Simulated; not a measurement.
# SnGeSe2: the cell at several levels of theory, part 2 of 2

The system is SnGeSe2 as one 4-atom ordering (R-3m) on the rocksalt lattice, a generated structure that needn't be the ground state.

Plane waves. The steps go on from the part before.

## Step 3: Relaxation with r2SCAN

Start: the result of step 2.

Input file input.yaml:

```yaml
crystal:
  lattice:
    - [2.0695995573, 1.1948838615, 6.7857144332]
    - [-2.0695995573, 1.1948838615, 6.7857144332]
    - [0.0, -2.389767723, 6.7857144332]
  atoms:
    - { symbol: Ge, position: [1.0, 0.0, 0.0] }
    - { symbol: Sn, position: [0.5, 0.5, 0.5] }
    - { symbol: Se, position: [0.2559211125, 0.2559211125, 0.2559211125] }
    - { symbol: Se, position: [0.7440788875, 0.7440788875, 0.7440788875] }
kpoints:
  mp_grid: { grid: [6, 6, 6] }
hamiltonian:
  xc: r2scan
scf:
  occupations: { method: fermi_dirac, width: 0.02 }
relax:
  f_tol: 0.005
  cell: {}
```

The run is started by

```console
$ dft run input.yaml --threads 2 --pin off --max-ram 2211MiB --backend cpu --events-out ev --progress --plain --runs-dir out
```

The log of the run:

```text
Warning: RAYON_NUM_THREADS=2 ignored (pool sized by the plan → 2); use --threads N
basis.fft_grid_basis auto: the FFT boxes are laid along the combinations [[1, 0, -1], [0, 1, -1], [0, 0, 1]] of the cell's own vectors, 4.139, 4.139 and 7.194 Å long. The dense box has 32×32×54 points. Along the cell's own vectors, as sized, it would have 54×54×54, 2.85 times as many. Of the 12 symmetry operations that the crystal satisfies within crystal.symmetry.tolerance (time reversal apart; of a slab, those that keep its plane) the dense box along the cell's own vectors carries 12, and the one as laid loses 8 of those. basis.fft_grid_basis: typed keeps the cell's own vectors: state it where this run's energies or levels are differenced outside the engine with another run's, or held beside a run that keeps those vectors.
Engine: dft, aarch64-unknown-linux-gnu
Pseudopotentials: kind: paw
Pseudopotential: Ge, paw, valence charge 14, recommended cutoff 500 eV (meta_gga), Ge.paw
Pseudopotential: Sn, paw, valence charge 14, recommended cutoff 500 eV (meta_gga), Sn.paw
Pseudopotential: Se, paw, valence charge 16, recommended cutoff 500 eV (meta_gga), Se.paw
Functional definition: r2SCAN
  parameter k0 = 0.174
  parameter k1 = 0.065
  parameter a1 = 4.9479
  exchange = r2scan_x(k0 = k0, k1 = k1, a1 = a1)
  correlation = r2scan_c
Crystal: 4 atoms, lattice volume = 100.684 Å³
Basis set: ecut = 500 eV, 2503 PW (Γ), FFT grids on a1−a3, a2−a3, a3, exchange–correlation on 128×128×216 points (64 copies of the dense FFT grid, shifted against one another)
Bands: 36, of which v1, the nominal top of the filled ones, is band 30 counted from 1 (29 counted from 0)
Symmetry: 12 space group operations
Space group: R-3m (ITA 166), of the structure as read, at distance tolerance 4.7e-5 Å
k-points: 32 of 216
Non-local potential: Ge, projectors of the file, l = 0: 2, l = 1: 2, l = 2: 3, l = 3: 1
Non-local potential: Sn, projectors of the file, l = 0: 2, l = 1: 2, l = 2: 2, l = 3: 2
Non-local potential: Se, projectors of the file, l = 0: 2, l = 1: 2, l = 2: 3, l = 3: 1
PAW form: soft (Blöchl's): semilocal exchange-correlation on the pseudo side does not see the compensation charge
PAW frozen core: Ge, regenerated for the run's functional (the file was generated under x = pbe(κ = 0.804, μ = 0.2195149727645171), c = pbe(β = 0.06672455060314922))
PAW frozen core: Sn, regenerated for the run's functional (the file was generated under x = pbe(κ = 0.804, μ = 0.2195149727645171), c = pbe(β = 0.06672455060314922))
PAW frozen core: Se, regenerated for the run's functional (the file was generated under x = pbe(κ = 0.804, μ = 0.2195149727645171), c = pbe(β = 0.06672455060314922))
PAW one-centre angular grid: Ge, 590 points (default); XC on 160 Gauss nodes
PAW one-centre angular grid: Sn, 590 points (default); XC on 249 of its mesh's 2787 points in the sphere
PAW one-centre angular grid: Se, 590 points (default); XC on 160 Gauss nodes
Initial density: superposition of atomic densities (neutral atoms: chi_scale 0, normalization atom), corrected by the library's trained network
Initial wavefunctions: pseudopotential atomic-orbital guess
Functional: x = r2scan, c = r2scan; τ floored in thin density (d = 2e-4 eV/Å³)
SCF iter   1: F=—  HF=-21298.836510 eV  |F-HF|=—  |Δ(HF+E_count)|=         —  Δρ=4.98e-3  dr2=3.03e-2  dr2_τ=3.74e-3  ethr=1.77e-3  ⟨swp⟩=7.5  Hψ=4636  notcnv=0
preconditioner: auto → Resta (q_TF=auto, 2.503 Å⁻¹)  ε∞=4.1  [insulator: Δε(μ)=0.142 eV  Ē_g=9.351 eV  σ=0.020 eV  W_gap=0.94  n_scr=28 (ndim 8)  ℏωp=16.5 eV  f_vac=0.013  D(μ)=0.07/eV (n_scr^D=0)  ε∞_Penn≈4.1]
SCF iter   2: F=—  HF=-21298.846825 eV  |F-HF|=—  |Δ(HF+E_count)|=   1.03e-2  Δρ=2.16e-3  dr2=6.10e-3  dr2_τ=1.61e-4  ethr=5.05e-5  ⟨swp⟩=2.1  Hψ=2520  notcnv=0  defer=43
SCF iter   3: F=—  HF=-21298.846547 eV  |F-HF|=—  |Δ(HF+E_count)|=   2.77e-4  Δρ=9.03e-4  dr2=8.60e-4  dr2_τ=1.47e-5  ethr=1.02e-5  ⟨swp⟩=2.0  Hψ=1454  notcnv=0  defer=11
automatic band count: iteration 3 solves 35 bands in place of 36: the levels show a gap, and the empty bands left out lie too high to hold charge; the band table lists the bands solved (type scf.n_extra_bands for more)
SCF iter   4: F=—  HF=-21298.846642 eV  |F-HF|=—  |Δ(HF+E_count)|=   9.50e-5  Δρ=2.50e-4  dr2=4.74e-5  dr2_τ=1.16e-6  ethr=1.43e-6  ⟨swp⟩=2.2  Hψ=1552  notcnv=0  defer=11
SCF iter   5: F=—  HF=-21298.846669 eV  |F-HF|=—  |Δ(HF+E_count)|=   2.72e-5  Δρ=6.38e-5  dr2=4.51e-6  dr2_τ=8.80e-8  ethr=7.89e-8  ⟨swp⟩=2.0  Hψ=1749  notcnv=0  defer=11
SCF iter   6: F=—  HF=-21298.846668 eV  |F-HF|=—  |Δ(HF+E_count)|=   1.54e-6  Δρ=2.56e-5  dr2=6.29e-7  dr2_τ=7.71e-9  ethr=7.52e-9  ⟨swp⟩=2.0  Hψ=2069  notcnv=0  defer=11
SCF iter   7: F=—  HF=-21298.846668 eV  |F-HF|=—  |Δ(HF+E_count)|=   1.35e-7  Δρ=7.86e-6  dr2=1.08e-7  dr2_τ=2.60e-9  ethr=1.67e-10  ⟨swp⟩=5.0  Hψ=4366  notcnv=0
SCF iter   8: F=-21298.846668 eV  HF=-21298.846668 eV  |F-HF|=2.76e-9  |Δ(HF+E_count)|=   3.18e-8  Δρ=2.36e-6  dr2=7.81e-9  dr2_τ=3.63e-11  ethr=1.67e-10  ⟨swp⟩=4.4  Hψ=3582  notcnv=0
SCF 1 converged in 8 iterations: F = -21298.846668 eV  dr2 = 7.81e-9
relax step   1: F+E_penalty+E_count = -21298.84666787 eV  Δ(F+E_penalty+E_count) = +0.000e0 eV  max|allowed force component| = 3.957e-2 eV/Å  Δτ_max = 0.0000 Å  P = -1.300 GPa  Ω = 100.684 Å³  (8 SCF iters, dr2 threshold 1.00e-7 eV, accepted)
Crystal: 4 atoms, lattice volume = 97.125 Å³
Basis set: ecut = 500 eV, 2467 PW (Γ), FFT grids on a1−a3, a2−a3, a3, exchange–correlation on 128×128×216 points (64 copies of the dense FFT grid, shifted against one another)
Initial density: handed on by an earlier stage of this run
Initial wavefunctions: those handed on with the density
iter 1 solved again at ethr=1.42e-5 eV; its pass at ethr=3.10e-3 eV (dr2=8.53e-3 eV) is discarded
SCF iter   1: F=—  HF=-21298.829545 eV  |F-HF|=—  |Δ(HF+E_count)|=         —  Δρ=2.03e-3  dr2=8.32e-3  dr2_τ=6.51e-3  ethr=1.42e-5  ⟨swp⟩=1.8  Hψ=5519  notcnv=0
automatic band count: iteration 1 solves 35 bands in place of 36: the levels show a gap, and the empty bands left out lie too high to hold charge; the band table lists the bands solved (type scf.n_extra_bands for more)
preconditioner: auto → Resta (q_TF=auto, 2.518 Å⁻¹)  ε∞=4.4  [insulator: Δε(μ)=0.319 eV  Ē_g=9.149 eV  σ=0.020 eV  W_gap=1.00  n_scr=28 (ndim 8)  ℏωp=16.9 eV  f_vac=0.011  D(μ)=0.00/eV (n_scr^D=0)  ε∞_Penn≈4.4]
SCF iter   2: F=—  HF=-21298.853552 eV  |F-HF|=—  |Δ(HF+E_count)|=   2.40e-2  Δρ=6.92e-4  dr2=6.04e-4  dr2_τ=6.29e-5  ethr=1.39e-5  ⟨swp⟩=2.8  Hψ=1669  notcnv=0
SCF iter   3: F=—  HF=-21298.853449 eV  |F-HF|=—  |Δ(HF+E_count)|=   1.03e-4  Δρ=4.31e-4  dr2=2.59e-4  dr2_τ=2.09e-6  ethr=1.01e-6  ⟨swp⟩=2.9  Hψ=2000  notcnv=0
SCF iter   4: F=—  HF=-21298.853444 eV  |F-HF|=—  |Δ(HF+E_count)|=   5.19e-6  Δρ=1.25e-4  dr2=2.65e-5  dr2_τ=2.37e-7  ethr=4.31e-7  ⟨swp⟩=2.6  Hψ=1816  notcnv=0
SCF iter   5: F=—  HF=-21298.853442 eV  |F-HF|=—  |Δ(HF+E_count)|=   1.65e-6  Δρ=3.67e-5  dr2=1.29e-6  dr2_τ=1.62e-8  ethr=4.41e-8  ⟨swp⟩=2.0  Hψ=2080  notcnv=0
SCF iter   6: F=-21298.853442 eV  HF=-21298.853442 eV  |F-HF|=5.76e-9  |Δ(HF+E_count)|=   2.54e-7  Δρ=9.25e-6  dr2=8.39e-8  dr2_τ=2.40e-9  ethr=6.67e-10  ⟨swp⟩=4.0  Hψ=3684  notcnv=0
SCF 2 converged in 6 iterations: F = -21298.853442 eV  dr2 = 8.39e-8
relax step   2: F+E_penalty+E_count = -21298.85344230 eV  Δ(F+E_penalty+E_count) = -6.774e-3 eV  max|allowed force component| = 5.997e-2 eV/Å  Δτ_max = 0.0136 Å  P = +0.767 GPa  Ω = 97.125 Å³  energy of the carried Pulay correction = +3.324e-4 eV  (6 SCF iters, dr2 threshold 4.00e-7 eV, accepted)
Crystal: 4 atoms, lattice volume = 98.398 Å³
Basis set: ecut = 500 eV, 2473 PW (Γ), FFT grids on a1−a3, a2−a3, a3, exchange–correlation on 128×128×216 points (64 copies of the dense FFT grid, shifted against one another)
iter 1 solved again at ethr=2.76e-6 eV; its pass at ethr=3.10e-3 eV (dr2=1.65e-3 eV) is discarded
SCF iter   1: F=—  HF=-21298.852963 eV  |F-HF|=—  |Δ(HF+E_count)|=         —  Δρ=8.61e-4  dr2=1.30e-3  dr2_τ=1.16e-3  ethr=2.76e-6  ⟨swp⟩=2.0  Hψ=5685  notcnv=0
automatic band count: iteration 1 solves 35 bands in place of 36: the levels show a gap, and the empty bands left out lie too high to hold charge; the band table lists the bands solved (type scf.n_extra_bands for more)
preconditioner: auto → Resta (q_TF=auto, 2.512 Å⁻¹)  ε∞=4.4  [insulator: Δε(μ)=0.221 eV  Ē_g=9.086 eV  σ=0.020 eV  W_gap=0.99  n_scr=28 (ndim 8)  ℏωp=16.7 eV  f_vac=0.016  D(μ)=0.01/eV (n_scr^D=0)  ε∞_Penn≈4.4]
SCF iter   2: F=—  HF=-21298.856733 eV  |F-HF|=—  |Δ(HF+E_count)|=   3.77e-3  Δρ=3.08e-4  dr2=9.64e-5  dr2_τ=1.03e-5  ethr=2.16e-6  ⟨swp⟩=2.0  Hψ=1600  notcnv=0
SCF iter   3: F=—  HF=-21298.856720 eV  |F-HF|=—  |Δ(HF+E_count)|=   1.24e-5  Δρ=1.75e-4  dr2=3.64e-5  dr2_τ=3.17e-7  ethr=1.61e-7  ⟨swp⟩=2.0  Hψ=2053  notcnv=0
SCF iter   4: F=—  HF=-21298.856722 eV  |F-HF|=—  |Δ(HF+E_count)|=   1.69e-6  Δρ=4.90e-5  dr2=3.99e-6  dr2_τ=3.45e-8  ethr=6.07e-8  ⟨swp⟩=3.0  Hψ=2080  notcnv=0
SCF iter   5: F=-21298.856722 eV  HF=-21298.856722 eV  |F-HF|=1.83e-8  |Δ(HF+E_count)|=   6.32e-8  Δρ=1.51e-5  dr2=2.45e-7  dr2_τ=3.36e-9  ethr=6.67e-10  ⟨swp⟩=3.0  Hψ=5237  notcnv=0
SCF 3 converged in 5 iterations: F = -21298.856722 eV  dr2 = 2.45e-7
relax step   3: F+E_penalty+E_count = -21298.85672206 eV  Δ(F+E_penalty+E_count) = -3.280e-3 eV  max|allowed force component| = 6.073e-3 eV/Å  Δτ_max = 0.0093 Å  P = -0.026 GPa  Ω = 98.398 Å³  energy of the carried Pulay correction = +2.121e-4 eV  (5 SCF iters, dr2 threshold 4.00e-7 eV, accepted)
Crystal: 4 atoms, lattice volume = 98.362 Å³
iter 1 solved again at ethr=5.68e-9 eV; its pass at ethr=3.10e-3 eV (dr2=3.41e-6 eV) is discarded
SCF iter   1: F=—  HF=-21298.856728 eV  |F-HF|=—  |Δ(HF+E_count)|=         —  Δρ=5.98e-5  dr2=2.98e-6  dr2_τ=6.22e-6  ethr=5.68e-9  ⟨swp⟩=2.2  Hψ=5325  notcnv=0
automatic band count: iteration 1 solves 35 bands in place of 36: the levels show a gap, and the empty bands left out lie too high to hold charge; the band table lists the bands solved (type scf.n_extra_bands for more)
preconditioner: auto → Resta (q_TF=auto, 2.513 Å⁻¹)  ε∞=4.4  [insulator: Δε(μ)=0.230 eV  Ē_g=9.086 eV  σ=0.020 eV  W_gap=0.99  n_scr=28 (ndim 8)  ℏωp=16.7 eV  f_vac=0.014  D(μ)=0.01/eV (n_scr^D=0)  ε∞_Penn≈4.4]
SCF iter   2: F=—  HF=-21298.856736 eV  |F-HF|=—  |Δ(HF+E_count)|=   7.84e-6  Δρ=2.74e-5  dr2=4.17e-7  dr2_τ=1.21e-8  ethr=4.96e-9  ⟨swp⟩=2.4  Hψ=1739  notcnv=0
SCF iter   3: F=—  HF=-21298.856736 eV  |F-HF|=—  |Δ(HF+E_count)|=   3.27e-8  Δρ=7.20e-6  dr2=4.81e-8  dr2_τ=2.49e-9  ethr=6.95e-10  ⟨swp⟩=2.0  Hψ=2078  notcnv=0
SCF iter   4: F=—  HF=-21298.856736 eV  |F-HF|=—  |Δ(HF+E_count)|=   2.91e-8  Δρ=2.37e-6  dr2=4.88e-9  dr2_τ=1.04e-10  ethr=8.01e-11  ⟨swp⟩=2.0  Hψ=2080  notcnv=0
SCF iter   5: F=-21298.856736 eV  HF=-21298.856736 eV  |F-HF|=2.18e-11  |Δ(HF+E_count)|=   5.27e-9  Δρ=8.23e-7  dr2=6.37e-10  dr2_τ=9.78e-12  ethr=3.84e-12  ⟨swp⟩=4.6  Hψ=4166  notcnv=0
SCF 4 converged in 5 iterations: F = -21298.856736 eV  dr2 = 6.37e-10
relax step   4: F+E_penalty+E_count = -21298.85673631 eV  Δ(F+E_penalty+E_count) = -1.425e-5 eV  max|allowed force component| = 9.095e-4 eV/Å  Δτ_max = 0.0010 Å  P = -0.003 GPa  Ω = 98.362 Å³  energy of the carried Pulay correction = +2.155e-4 eV  (5 SCF iters, dr2 threshold 2.31e-9 eV, accepted)
Basis set: ecut = 500 eV, 2473 PW (Γ), FFT grids on a1−a3, a2−a3, a3, exchange–correlation on 120×120×216 points (64 copies of the dense FFT grid, shifted against one another)
Initial wavefunctions: pseudopotential atomic-orbital guess (no wavefunctions were taken with the density)
iter 1 solved again at ethr=6.54e-8 eV; its pass at ethr=3.10e-3 eV (dr2=3.93e-5 eV) is discarded
SCF iter   1: F=—  HF=-21298.856525 eV  |F-HF|=—  |Δ(HF+E_count)|=         —  Δρ=1.14e-5  dr2=1.73e-8  dr2_τ=1.01e-7  ethr=6.54e-8  ⟨swp⟩=3.3  Hψ=7984  notcnv=0
preconditioner: auto → Resta (q_TF=auto, 2.513 Å⁻¹)  ε∞=4.1  [insulator: Δε(μ)=0.230 eV  Ē_g=9.444 eV  σ=0.020 eV  W_gap=0.99  n_scr=28 (ndim 8)  ℏωp=16.7 eV  f_vac=0.015  D(μ)=0.01/eV (n_scr^D=0)  ε∞_Penn≈4.1]
SCF iter   2: F=—  HF=-21298.856527 eV  |F-HF|=—  |Δ(HF+E_count)|=   1.67e-6  Δρ=7.83e-6  dr2=1.78e-8  dr2_τ=2.91e-9  ethr=2.88e-11  ⟨swp⟩=2.2  Hψ=2109  notcnv=0
SCF iter   3: F=—  HF=-21298.856527 eV  |F-HF|=—  |Δ(HF+E_count)|=   3.14e-8  Δρ=2.52e-6  dr2=2.04e-9  dr2_τ=3.61e-10  ethr=2.88e-11  ⟨swp⟩=2.0  Hψ=1792  notcnv=0
SCF iter   4: F=—  HF=-21298.856527 eV  |F-HF|=—  |Δ(HF+E_count)|=   2.48e-9  Δρ=3.43e-7  dr2=5.98e-11  dr2_τ=1.49e-12  ethr=3.40e-12  ⟨swp⟩=2.0  Hψ=1792  notcnv=0
SCF iter   5: F=-21298.856527 eV  HF=-21298.856527 eV  |F-HF|=0.00e0  |Δ(HF+E_count)|=  3.27e-11  Δρ=8.40e-8  dr2=5.57e-12  dr2_τ=1.30e-13  ethr=1.00e-12  ⟨swp⟩=4.1  Hψ=4049  notcnv=0
SCF 5 converged in 5 iterations: F = -21298.856527 eV  dr2 = 5.57e-12
relax step   5: F+E_penalty+E_count = -21298.85652675 eV  Δ(F+E_penalty+E_count) = +2.096e-4 eV  max|allowed force component| = 9.051e-4 eV/Å  Δτ_max = 0.0000 Å  P = -0.005 GPa  Ω = 98.362 Å³  stress off target by 8.63e-3 GPa  SCF on the basis re-selected at this cell (its energy is not comparable with the rows above)  (5 SCF iters)
basis re-selected at this cell: Δ(F+E_penalty+E_count) = +2.096e-4 eV, ΔP = -0.002 GPa vs the last step (what re-selecting the basis moved, of the pressure what is left beyond the Pulay correction that the steps carried, after the strain that the cell walked since its last selection, with what the two solves' SCF thresholds leave and, on support functions, any second-order correction that the steps lacked; it is no measure of the basis error at this ecutwfc). The dense FFT grid was sized anew with the basis: this SCF ran on 30×30×54 points, the steps before it on 32×32×54, so part of this shift can come from that change (see relax.cell in the input reference). This SCF's stress stands 8.63e-3 GPa from its target on what of the cell is left free (relax.cell.stress_tol is 5.00e-2 GPa) and its largest allowed force component is 9.05e-4 eV/Å (relax.f_tol is 5.00e-3 eV/Å): within both
SCF converged after 5 iterations
Free energy (F): -21298.856527 eV
Harris-Foulkes:  -21298.856527 eV  (|F-HF|=0.00e0)
Internal energy: -21298.856507 eV  (E = F + TS)
E sigma→0 (E₀):  -21298.856517 eV
Entropy (-TS):   -0.000020 eV (-0.005 meV/atom)
Fermi energy:    9.640658 eV
--- Per-component energies (eV) ---
  E_band       = -1023.529093
  E_kinetic    = 530.155769
  E_local      = -7910.403837  (includes V_loc(G=0)·N_el)
  E_nonlocal   = -809.321442
  E_hartree    = 3893.695146
  E_xc         = -640.866297
  E_vxc        = -384.150923  (∫ρ·V_xc dr)
  E_paw        = -10033.362895  (= ΣΔE_a)
  E_vpaw       = -258.083846  (= ΣTr[D̂ρ^β])
  E_aug_tail   = -0.000409  (compensation charges beyond the density's cutoff)
  E_vtau       = 20.885164  (kinetic-family band-sum trace: ∫τ·v_τ [+ j·A + Jᵃ·Aᵃ] dr)
  E_ewald      = -6324.872555
  E_core_change = -3.879986  (= ΣΔE_core)
  E_smearing   = -0.000020  (= −TS)
  E_closure    = 0.000000  (closes the sum)
  Σ components = -21298.856527   (vs F -21298.856527, Δ=0.00e0)
--- Forces (eV/Å), atoms counted from 1 ---
  atom   1  Ge    -0.00000000     0.00000000    -0.00000000
  atom   2  Sn    -0.00000000    -0.00000000    -0.00000000
  atom   3  Se     0.00000000    -0.00000000     0.00090506
  atom   4  Se     0.00000000     0.00000000    -0.00090506
  max |Σ_I F_I| component: 1.08e-19 eV/Å
--- Stress (GPa, compression-positive) ---
       -0.003161       0.000000      -0.000000
        0.000000      -0.003161      -0.000000
       -0.000000      -0.000000      -0.008628
  P = ⅓ Tr σ = -0.0050 GPa (-0.050 kbar)
--- Relaxed structure (4 steps of the walk, 4 accepted, 1 SCFs on fresh bases) ---
  F+E_penalty+E_count = -21298.85652675 eV   max|allowed force component| = 9.051e-4 eV/Å   (the final SCF, on the basis selected at the relaxed cell)
  cell:  # Å, volume = 98.3618 Å³
    - [2.0534186179238616, 1.1855417918173308, 6.734119598537009]
    - [-2.0534186179238616, 1.1855417918173308, 6.734119598537009]
    - [-7.745523182484334e-18, -2.3710835836346615, 6.734119598537009]
  atoms:
    - { symbol: Ge, position: [0.9999999999999999, -1.1102230246251565e-16, -5.551115123125783e-17] }
    - { symbol: Sn, position: [0.5, 0.5, 0.5] }
    - { symbol: Se, position: [0.255660446317083, 0.255660446317083, 0.255660446317083] }
    - { symbol: Se, position: [0.7443395536829168, 0.7443395536829168, 0.7443395536829168] }
```

Wall time 75 s (2 threads of Arm Neoverse N1, shared host); peak memory 0.7 GiB.

The steps:

| step | energy change (meV/atom) | largest force (eV/Å) | pressure (GPa) | volume (Å³/atom) |
| --- | --- | --- | --- | --- |
| 1 | 0.0 | 0.0396 | -1.30 | 25.171 |
| 2 | -1.7 | 0.0600 | 0.77 | 24.281 |
| 3 | -2.5 | 0.0061 | -0.03 | 24.599 |
| 4 | -2.5 | 0.0009 | 0.00 | 24.590 |
| 5 | -2.5 | 0.0009 | 0.00 | 24.590 |

Step 5 solves the same cell on a plane-wave basis chosen anew, so the energy can jump there without a move.

The table lists every geometry solved, with passes on a fresh basis, whose energies don't compare exactly with the rows above.

```
                       before   after   change
                a (Å)   4.139   4.107  -0.78 %
                c (Å)  20.357  20.202  -0.76 %
     volume (Å³/atom)  25.171  24.590  -2.31 %
shortest distance (Å)   2.863   2.843  -0.67 %
          space group    R-3m    R-3m     same
```

## Step 4: The cells side by side

This closing draws on all 2 parts.

```
 level  a (Å)   c (Å)  volume (Å³/atom)  space group  SCF geometries
   PBE  4.139  20.357            25.171         R-3m              11
r2SCAN  4.107  20.202            24.590         R-3m               5
```

From the start to the first minimum the volume moved by +40.7 %. r2SCAN gives the smallest cell and PBE the largest; they differ by 2.4 % in volume, a mean of 0.8 % in length. The meshes differ: PBE 8×8×8, r2SCAN 6×6×6.
